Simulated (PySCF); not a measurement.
# C₄H₁₀Si: core binding energies at several levels of theory, part 2 of 3

PySCF 2.14.0. Atoms count from 0.

## (6) Core-electron binding energies: PBE, X2C

The job: settings as JSON, then the geometry in Å.

```
{"job": {"kind": "xps", "xc": "PBE"}, "charge": 0, "multiplicity": 1}
Si     2.352620     0.164785     0.231431
C      0.813473     0.892480    -0.587140
C     -0.364038    -0.055057    -0.580112
C     -1.226933    -0.187495     0.641494
C     -1.773504     0.461302    -0.597312
H      3.490640     1.134811     0.168183
H      2.766212    -1.094915    -0.462633
H      2.082660    -0.157718     1.666761
H      1.067096     1.188167    -1.620126
H      0.554230     1.826120    -0.057827
H     -0.197172    -0.983720    -1.138360
H     -1.595060    -1.178953     0.918111
H     -0.996736     0.455353     1.496594
H     -2.522424    -0.077958    -1.183524
H     -1.911467     1.546617    -0.585634
```

Method: delta-SCF UKS PBE, pcX-2 on the ionised atom, pcseg-1 elsewhere, spin-free X2C.

What it wrote:

```text
ground state, core basis on atom 0 (Si), 166 functions
  cycle   1  E = -448.10663381  |g| = 4.79e-01
  cycle   2  E = -448.00083691  |g| = 7.84e-01
  cycle   3  E = -448.17255415  |g| = 6.46e-02
  cycle   4  E = -448.17349050  |g| = 3.30e-02
  cycle   5  E = -448.17374457  |g| = 8.02e-03
  cycle   6  E = -448.17375767  |g| = 1.82e-03
  cycle   7  E = -448.17376054  |g| = 4.84e-04
  E(ground) = -448.17321001 Eh
hole in Si 1s of atom 0
  cycle   1  E = -379.36204195  |g| = 4.42e+00
  cycle   2  E = -379.01093471  |g| = 2.44e+00
  cycle   3  E = -379.81614579  |g| = 1.01e+00
  cycle   4  E = -380.36158591  |g| = 3.96e-01
  cycle   5  E = -380.43329835  |g| = 1.70e-01
  cycle   6  E = -380.44822029  |g| = 2.34e-02
  cycle   7  E = -380.44845583  |g| = 1.17e-02
  cycle   8  E = -380.44851967  |g| = 3.00e-03
  cycle   9  E = -380.44852462  |g| = 6.37e-04
  cycle  10  E = -380.44852530  |g| = 3.22e-04
  E(ion) = -380.44793472 Eh   <S^2> = 0.7515   hole on atom = 1.000   binding energy = 1842.899 eV
hole in Si 2p of atom 0
  cycle   1  E = -443.94825792  |g| = 1.23e+00
  cycle   2  E = -443.62138872  |g| = 1.28e+00
  cycle   3  E = -444.20706495  |g| = 3.38e-01
  cycle   4  E = -444.26803308  |g| = 1.40e-01
  cycle   5  E = -444.27671512  |g| = 5.02e-02
  cycle   6  E = -444.27816928  |g| = 7.06e-03
  cycle   7  E = -444.27819315  |g| = 2.71e-03
  cycle   8  E = -444.27819587  |g| = 8.29e-04
  cycle   9  E = -444.27819569  |g| = 2.09e-04
  E(ion) = -444.27762755 Eh   <S^2> = 0.7519   hole on atom = 1.002   binding energy = 106.004 eV
  2p3/2 = 105.806 eV   2p1/2 = 106.429 eV
ground state, core basis on atom 1 (C), 155 functions
  cycle   1  E = -448.10712894  |g| = 7.37e-02
  cycle   2  E = -448.10701626  |g| = 2.88e-02
  cycle   3  E = -448.10693488  |g| = 3.46e-02
  cycle   4  E = -448.10725443  |g| = 5.38e-03
  cycle   5  E = -448.10726363  |g| = 4.79e-04
  E(ground) = -448.10680785 Eh
hole in C 1s of atom 1
  cycle   1  E = -436.89969870  |g| = 1.53e+00
  cycle   2  E = -435.75501736  |g| = 2.13e+00
  cycle   3  E = -437.40555703  |g| = 3.73e-01
  cycle   4  E = -437.44985851  |g| = 2.01e-01
  cycle   5  E = -437.46880861  |g| = 5.62e-02
  cycle   6  E = -437.47026641  |g| = 7.33e-03
  cycle   7  E = -437.47028769  |g| = 3.50e-03
  cycle   8  E = -437.47029423  |g| = 8.14e-04
  cycle   9  E = -437.47029488  |g| = 2.03e-04
  E(ion) = -437.46992923 Eh   <S^2> = 0.7609   hole on atom = 1.000   binding energy = 289.444 eV
ground state, core basis on atom 2 (C), 155 functions
  cycle   1  E = -448.10854380  |g| = 7.39e-02
  cycle   2  E = -448.10841182  |g| = 3.04e-02
  cycle   3  E = -448.10833709  |g| = 3.51e-02
  cycle   4  E = -448.10862604  |g| = 1.82e-03
  cycle   5  E = -448.10862769  |g| = 5.71e-04
  cycle   6  E = -448.10862885  |g| = 8.19e-05
  E(ground) = -448.10811952 Eh
hole in C 1s of atom 2
  cycle   1  E = -436.88692174  |g| = 1.54e+00
  cycle   2  E = -435.56042325  |g| = 2.27e+00
  cycle   3  E = -437.38996569  |g| = 3.81e-01
  cycle   4  E = -437.44314506  |g| = 1.50e-01
  cycle   5  E = -437.45236289  |g| = 6.28e-02
  cycle   6  E = -437.45429840  |g| = 6.03e-03
  cycle   7  E = -437.45431806  |g| = 2.71e-03
  cycle   8  E = -437.45432140  |g| = 8.86e-04
  cycle   9  E = -437.45432218  |g| = 2.24e-04
  E(ion) = -437.45391080 Eh   <S^2> = 0.7615   hole on atom = 1.000   binding energy = 289.916 eV
ground state, core basis on atom 3 (C), 155 functions
  cycle   1  E = -448.10810553  |g| = 7.30e-02
  cycle   2  E = -448.10799905  |g| = 2.69e-02
  cycle   3  E = -448.10786480  |g| = 3.54e-02
  cycle   4  E = -448.10816823  |g| = 1.98e-03
  cycle   5  E = -448.10816780  |g| = 5.90e-04
  cycle   6  E = -448.10816817  |g| = 8.68e-05
  E(ground) = -448.10769334 Eh
hole in C 1s of atom 3
  cycle   1  E = -436.89916236  |g| = 1.53e+00
  cycle   2  E = -435.82490881  |g| = 2.11e+00
  cycle   3  E = -437.40543725  |g| = 3.57e-01
  cycle   4  E = -437.45100461  |g| = 1.39e-01
  cycle   5  E = -437.45942294  |g| = 5.57e-02
  cycle   6  E = -437.46101766  |g| = 6.20e-03
  cycle   7  E = -437.46103310  |g| = 3.38e-03
  cycle   8  E = -437.46103915  |g| = 1.02e-03
  cycle   9  E = -437.46103896  |g| = 2.57e-04
  E(ion) = -437.46057451 Eh   <S^2> = 0.7610   hole on atom = 1.000   binding energy = 289.723 eV
```

Wall time 17 s (1 thread of Arm Neoverse V2, shared host); peak memory 0.53 GiB.

Binding energies by hole, beside the orbital energy of the ground state; the difference holds orbital relaxation and, for a density functional, its self-interaction error:

```
       hole  stands for                 environment  ΔSCF (eV; 2p as the shell's mean)  −ε (eV)   ⟨S²⟩
Si1s on Si0         Si0    silicon bonded to C, 3 H                            1842.90   1783.1  0.751
Si2p on Si0         Si0    silicon bonded to C, 3 H                             106.01     93.7  0.752
  C1s on C1          C1        sp3 CH2 bonded to Si                             289.44    269.1  0.761
  C1s on C2          C2  three-membered-ring carbon                             289.92    269.5  0.762
  C1s on C3      C3, C4  three-membered-ring carbon                             289.72    269.1  0.761
```

Each hole run stands for the others of its class of like atoms.

With the spin-orbit splitting: Si0 2p3/2 105.81, 2p1/2 106.43 eV. The table gives each 2p level as the mean over the whole 2p shell (two parts 2p3/2, one part 2p1/2), which differs a little from the single hole in the log.

## (7) X-ray photoelectron lines: HF, X2C

Settings changed since step 6:

```diff
@@ -1,2 +1,2 @@
-{"job": {"kind": "xps", "xc": "PBE"}, "charge": 0, "multiplicity": 1}
+{"job": {"kind": "xps", "xc": "HF"}, "charge": 0, "multiplicity": 1}
 Si     2.352620     0.164785     0.231431
```

Method: delta-SCF UKS HF, pcX-2 on the ionised atom, pcseg-1 elsewhere, spin-free X2C.

What it wrote:

```text
ground state, core basis on atom 0 (Si), 166 functions
  cycle   1  E = -446.76076003  |g| = 3.71e-01
  cycle   2  E = -446.81453227  |g| = 1.18e-01
  cycle   3  E = -446.81904578  |g| = 5.09e-02
  cycle   4  E = -446.81985399  |g| = 6.01e-03
  cycle   5  E = -446.81986811  |g| = 1.70e-03
  cycle   6  E = -446.81986958  |g| = 4.53e-04
  E(ground) = -446.81986958 Eh
hole in Si 1s of atom 0
  cycle   1  E = -377.88980891  |g| = 4.32e+00
  cycle   2  E = -378.84296822  |g| = 1.00e+00
  cycle   3  E = -378.93852200  |g| = 7.99e-02
  cycle   4  E = -378.94027146  |g| = 1.78e-02
  cycle   5  E = -378.94045086  |g| = 6.06e-03
  cycle   6  E = -378.94049331  |g| = 2.84e-03
  cycle   7  E = -378.94050901  |g| = 1.59e-03
  cycle   8  E = -378.94051648  |g| = 7.30e-04
  cycle   9  E = -378.94051803  |g| = 3.05e-04
  E(ion) = -378.94051803 Eh   <S^2> = 0.7550   hole on atom = 1.000   binding energy = 1847.091 eV
hole in Si 2p of atom 0
  cycle   1  E = -442.60137115  |g| = 1.20e+00
  cycle   2  E = -442.89288592  |g| = 3.91e-01
  cycle   3  E = -442.91971902  |g| = 3.05e-02
  cycle   4  E = -442.92029034  |g| = 1.29e-02
  cycle   5  E = -442.92044282  |g| = 6.32e-03
  cycle   6  E = -442.92051583  |g| = 3.25e-03
  cycle   7  E = -442.92054223  |g| = 1.51e-03
  cycle   8  E = -442.92054908  |g| = 5.69e-04
  cycle   9  E = -442.92054978  |g| = 2.24e-04
  E(ion) = -442.92054978 Eh   <S^2> = 0.7612   hole on atom = 1.002   binding energy = 106.106 eV
  2p3/2 = 105.915 eV   2p1/2 = 106.509 eV
ground state, core basis on atom 1 (C), 155 functions
  cycle   1  E = -446.75418702  |g| = 2.80e-02
  cycle   2  E = -446.75429838  |g| = 4.89e-03
  cycle   3  E = -446.75430555  |g| = 2.19e-03
  cycle   4  E = -446.75430700  |g| = 4.38e-04
  E(ground) = -446.75430700 Eh
hole in C 1s of atom 1
  cycle   1  E = -435.53018080  |g| = 1.50e+00
  cycle   2  E = -435.87275062  |g| = 8.06e-01
  cycle   3  E = -436.09181169  |g| = 1.11e-01
  cycle   4  E = -436.09709871  |g| = 2.28e-02
  cycle   5  E = -436.09763952  |g| = 1.45e-02
  cycle   6  E = -436.09801841  |g| = 7.58e-03
  cycle   7  E = -436.09816818  |g| = 2.06e-03
  cycle   8  E = -436.09817777  |g| = 5.76e-04
  cycle   9  E = -436.09817835  |g| = 2.62e-04
  E(ion) = -436.09817835 Eh   <S^2> = 0.7859   hole on atom = 1.000   binding energy = 289.968 eV
ground state, core basis on atom 2 (C), 155 functions
  cycle   1  E = -446.75633427  |g| = 2.99e-02
  cycle   2  E = -446.75644015  |g| = 6.08e-03
  cycle   3  E = -446.75644840  |g| = 2.69e-03
  cycle   4  E = -446.75645024  |g| = 3.39e-04
  E(ground) = -446.75645024 Eh
hole in C 1s of atom 2
  cycle   1  E = -435.51476231  |g| = 1.51e+00
  cycle   2  E = -435.82295505  |g| = 8.73e-01
  cycle   3  E = -436.07661310  |g| = 1.23e-01
  cycle   4  E = -436.08344473  |g| = 2.47e-02
  cycle   5  E = -436.08415105  |g| = 1.50e-02
  cycle   6  E = -436.08456295  |g| = 9.05e-03
  cycle   7  E = -436.08479483  |g| = 3.04e-03
  cycle   8  E = -436.08481843  |g| = 8.52e-04
  cycle   9  E = -436.08481982  |g| = 3.65e-04
  E(ion) = -436.08481982 Eh   <S^2> = 0.7936   hole on atom = 1.000   binding energy = 290.390 eV
ground state, core basis on atom 3 (C), 155 functions
  cycle   1  E = -446.75450606  |g| = 2.74e-02
  cycle   2  E = -446.75459344  |g| = 5.84e-03
  cycle   3  E = -446.75460146  |g| = 2.82e-03
  cycle   4  E = -446.75460354  |g| = 3.62e-04
  E(ground) = -446.75460354 Eh
hole in C 1s of atom 3
  cycle   1  E = -435.52366019  |g| = 1.50e+00
  cycle   2  E = -435.86179335  |g| = 8.16e-01
  cycle   3  E = -436.08046809  |g| = 1.12e-01
  cycle   4  E = -436.08603131  |g| = 2.38e-02
  cycle   5  E = -436.08666842  |g| = 1.51e-02
  cycle   6  E = -436.08707760  |g| = 8.54e-03
  cycle   7  E = -436.08727472  |g| = 2.88e-03
  cycle   8  E = -436.08729430  |g| = 9.35e-04
  cycle   9  E = -436.08729578  |g| = 3.38e-04
  E(ion) = -436.08729578 Eh   <S^2> = 0.7903   hole on atom = 1.000   binding energy = 290.272 eV
```

Wall time 17 s (1 thread of Arm Neoverse V2, shared host); peak memory 0.59 GiB.

Binding energies by hole, beside the orbital energy of the ground state; the difference holds orbital relaxation and, for a density functional, its self-interaction error:

```
       hole  stands for                 environment  ΔSCF (eV; 2p as the shell's mean)  −ε (eV)   ⟨S²⟩
Si1s on Si0         Si0    silicon bonded to C, 3 H                            1847.09   1875.7  0.755
Si2p on Si0         Si0    silicon bonded to C, 3 H                             106.11    114.8  0.761
  C1s on C1          C1        sp3 CH2 bonded to Si                             289.97    305.4  0.786
  C1s on C2          C2  three-membered-ring carbon                             290.39    305.9  0.794
  C1s on C3      C3, C4  three-membered-ring carbon                             290.27    305.6  0.790
```

Each hole run stands for the others of its class of like atoms.

With the spin-orbit splitting: Si0 2p3/2 105.91, 2p1/2 106.51 eV. The table gives each 2p level as the mean over the whole 2p shell (two parts 2p3/2, one part 2p1/2), which differs a little from the single hole in the log.

## (8) Core-electron binding energies: SCAN, X2C

Settings changed since step 7:

```diff
@@ -1,2 +1,2 @@
-{"job": {"kind": "xps", "xc": "HF"}, "charge": 0, "multiplicity": 1}
+{"job": {"kind": "xps", "basis": "pcX-1"}, "charge": 0, "multiplicity": 1}
 Si     2.352620     0.164785     0.231431
```

Method: delta-SCF UKS SCAN, pcX-1 on the ionised atom, pcseg-1 elsewhere, spin-free X2C.

What it wrote:

```text
ground state, core basis on atom 0 (Si), 146 functions
  cycle   1  E = -448.40747504  |g| = 4.67e-01
  cycle   2  E = -448.34732975  |g| = 6.54e-01
  cycle   3  E = -448.46946093  |g| = 5.61e-02
  cycle   4  E = -448.47014267  |g| = 2.88e-02
  cycle   5  E = -448.47034433  |g| = 7.24e-03
  cycle   6  E = -448.47035673  |g| = 1.71e-03
  cycle   7  E = -448.47035717  |g| = 6.01e-04
  cycle   8  E = -448.47035764  |g| = 1.76e-04
  E(ground) = -448.46736270 Eh
hole in Si 1s of atom 0
  cycle   1  E = -379.55575950  |g| = 4.35e+00
  cycle   2  E = -379.76865339  |g| = 2.05e+00
  cycle   3  E = -380.35553386  |g| = 6.55e-01
  cycle   4  E = -380.57590355  |g| = 2.50e-01
  cycle   5  E = -380.60898514  |g| = 8.18e-02
  cycle   6  E = -380.61234459  |g| = 1.95e-02
  cycle   7  E = -380.61254278  |g| = 5.73e-03
  cycle   8  E = -380.61255616  |g| = 3.09e-03
  cycle   9  E = -380.61256148  |g| = 6.01e-04
  cycle  10  E = -380.61256113  |g| = 1.99e-04
  E(ion) = -380.61813782 Eh   <S^2> = 0.7523   hole on atom = 1.000   binding energy = 1846.271 eV
hole in Si 2p of atom 0
  cycle   1  E = -444.21163045  |g| = 1.23e+00
  cycle   2  E = -444.14146155  |g| = 1.02e+00
  cycle   3  E = -444.50247042  |g| = 2.22e-01
  cycle   4  E = -444.52860044  |g| = 9.34e-02
  cycle   5  E = -444.53282025  |g| = 2.92e-02
  cycle   6  E = -444.53331108  |g| = 4.24e-03
  cycle   7  E = -444.53331792  |g| = 2.79e-03
  cycle   8  E = -444.53332182  |g| = 6.24e-04
  cycle   9  E = -444.53332170  |g| = 2.14e-04
  E(ion) = -444.54197728 Eh   <S^2> = 0.7521   hole on atom = 1.002   binding energy = 106.815 eV
  2p3/2 = 106.614 eV   2p1/2 = 107.234 eV
ground state, core basis on atom 1 (C), 134 functions
  cycle   1  E = -448.37168891  |g| = 4.46e-02
  cycle   2  E = -448.37154871  |g| = 4.91e-02
  cycle   3  E = -448.37219709  |g| = 8.92e-03
  cycle   4  E = -448.37221720  |g| = 3.01e-03
  cycle   5  E = -448.37222108  |g| = 8.72e-04
  cycle   6  E = -448.37222096  |g| = 1.18e-04
  E(ground) = -448.41157685 Eh
hole in C 1s of atom 1
  cycle   1  E = -437.13314496  |g| = 1.51e+00
  cycle   2  E = -436.38350314  |g| = 1.85e+00
  cycle   3  E = -437.65192144  |g| = 3.56e-01
  cycle   4  E = -437.69805783  |g| = 1.33e-01
  cycle   5  E = -437.70618107  |g| = 4.72e-02
  cycle   6  E = -437.70724028  |g| = 5.57e-03
  cycle   7  E = -437.70725807  |g| = 3.37e-03
  cycle   8  E = -437.70726594  |g| = 1.34e-03
  cycle   9  E = -437.70726711  |g| = 5.38e-04
  cycle  10  E = -437.70726704  |g| = 1.32e-04
  E(ion) = -437.74541150 Eh   <S^2> = 0.7680   hole on atom = 1.000   binding energy = 290.241 eV
ground state, core basis on atom 2 (C), 134 functions
  cycle   1  E = -448.37304228  |g| = 4.36e-02
  cycle   2  E = -448.37268693  |g| = 5.56e-02
  cycle   3  E = -448.37345960  |g| = 3.26e-03
  cycle   4  E = -448.37346195  |g| = 1.74e-03
  cycle   5  E = -448.37346174  |g| = 4.61e-04
  E(ground) = -448.41256507 Eh
hole in C 1s of atom 2
  cycle   1  E = -437.11917086  |g| = 1.52e+00
  cycle   2  E = -436.24133695  |g| = 1.96e+00
  cycle   3  E = -437.63242156  |g| = 3.74e-01
  cycle   4  E = -437.68637878  |g| = 1.06e-01
  cycle   5  E = -437.69065847  |g| = 4.98e-02
  cycle   6  E = -437.69191328  |g| = 6.92e-03
  cycle   7  E = -437.69194701  |g| = 3.57e-03
  cycle   8  E = -437.69196001  |g| = 2.05e-03
  cycle   9  E = -437.69196310  |g| = 6.97e-04
  cycle  10  E = -437.69196276  |g| = 1.75e-04
  E(ion) = -437.73044481 Eh   <S^2> = 0.7718   hole on atom = 1.000   binding energy = 290.675 eV
ground state, core basis on atom 3 (C), 134 functions
  cycle   1  E = -448.37240254  |g| = 4.20e-02
  cycle   2  E = -448.37195534  |g| = 5.81e-02
  cycle   3  E = -448.37277803  |g| = 4.37e-03
  cycle   4  E = -448.37277995  |g| = 3.04e-03
  cycle   5  E = -448.37278294  |g| = 5.06e-04
  cycle   6  E = -448.37278342  |g| = 9.18e-05
  E(ground) = -448.41215733 Eh
hole in C 1s of atom 3
  cycle   1  E = -437.13159625  |g| = 1.51e+00
  cycle   2  E = -436.44029525  |g| = 1.83e+00
  cycle   3  E = -437.64823026  |g| = 3.47e-01
  cycle   4  E = -437.69265207  |g| = 9.99e-02
  cycle   5  E = -437.69686347  |g| = 4.54e-02
  cycle   6  E = -437.69798323  |g| = 6.93e-03
  cycle   7  E = -437.69800886  |g| = 4.11e-03
  cycle   8  E = -437.69801976  |g| = 1.84e-03
  cycle   9  E = -437.69802458  |g| = 6.90e-04
  cycle  10  E = -437.69802372  |g| = 1.97e-04
  E(ion) = -437.73638511 Eh   <S^2> = 0.7694   hole on atom = 1.000   binding energy = 290.503 eV
```

It took 24 s on 1 thread of Arm Neoverse V2, shared host; peak memory 0.54 GiB.

The holes in one table. −ε is the ground-state orbital energy:

```
       hole  stands for                 environment  ΔSCF (eV; 2p as the shell's mean)  −ε (eV)   ⟨S²⟩
Si1s on Si0         Si0    silicon bonded to C, 3 H                            1846.27   1793.1  0.752
Si2p on Si0         Si0    silicon bonded to C, 3 H                             106.82     96.0  0.752
  C1s on C1          C1        sp3 CH2 bonded to Si                             290.24    273.5  0.768
  C1s on C2          C2  three-membered-ring carbon                             290.68    273.9  0.772
  C1s on C3      C3, C4  three-membered-ring carbon                             290.50    273.5  0.769
```

Each hole run stands for the others of its class of like atoms.

With the spin-orbit splitting: Si0 2p3/2 106.61, 2p1/2 107.23 eV. The table gives each 2p level as the mean over the whole 2p shell (two parts 2p3/2, one part 2p1/2), which differs a little from the single hole in the log.

[end of part 2 of 3]
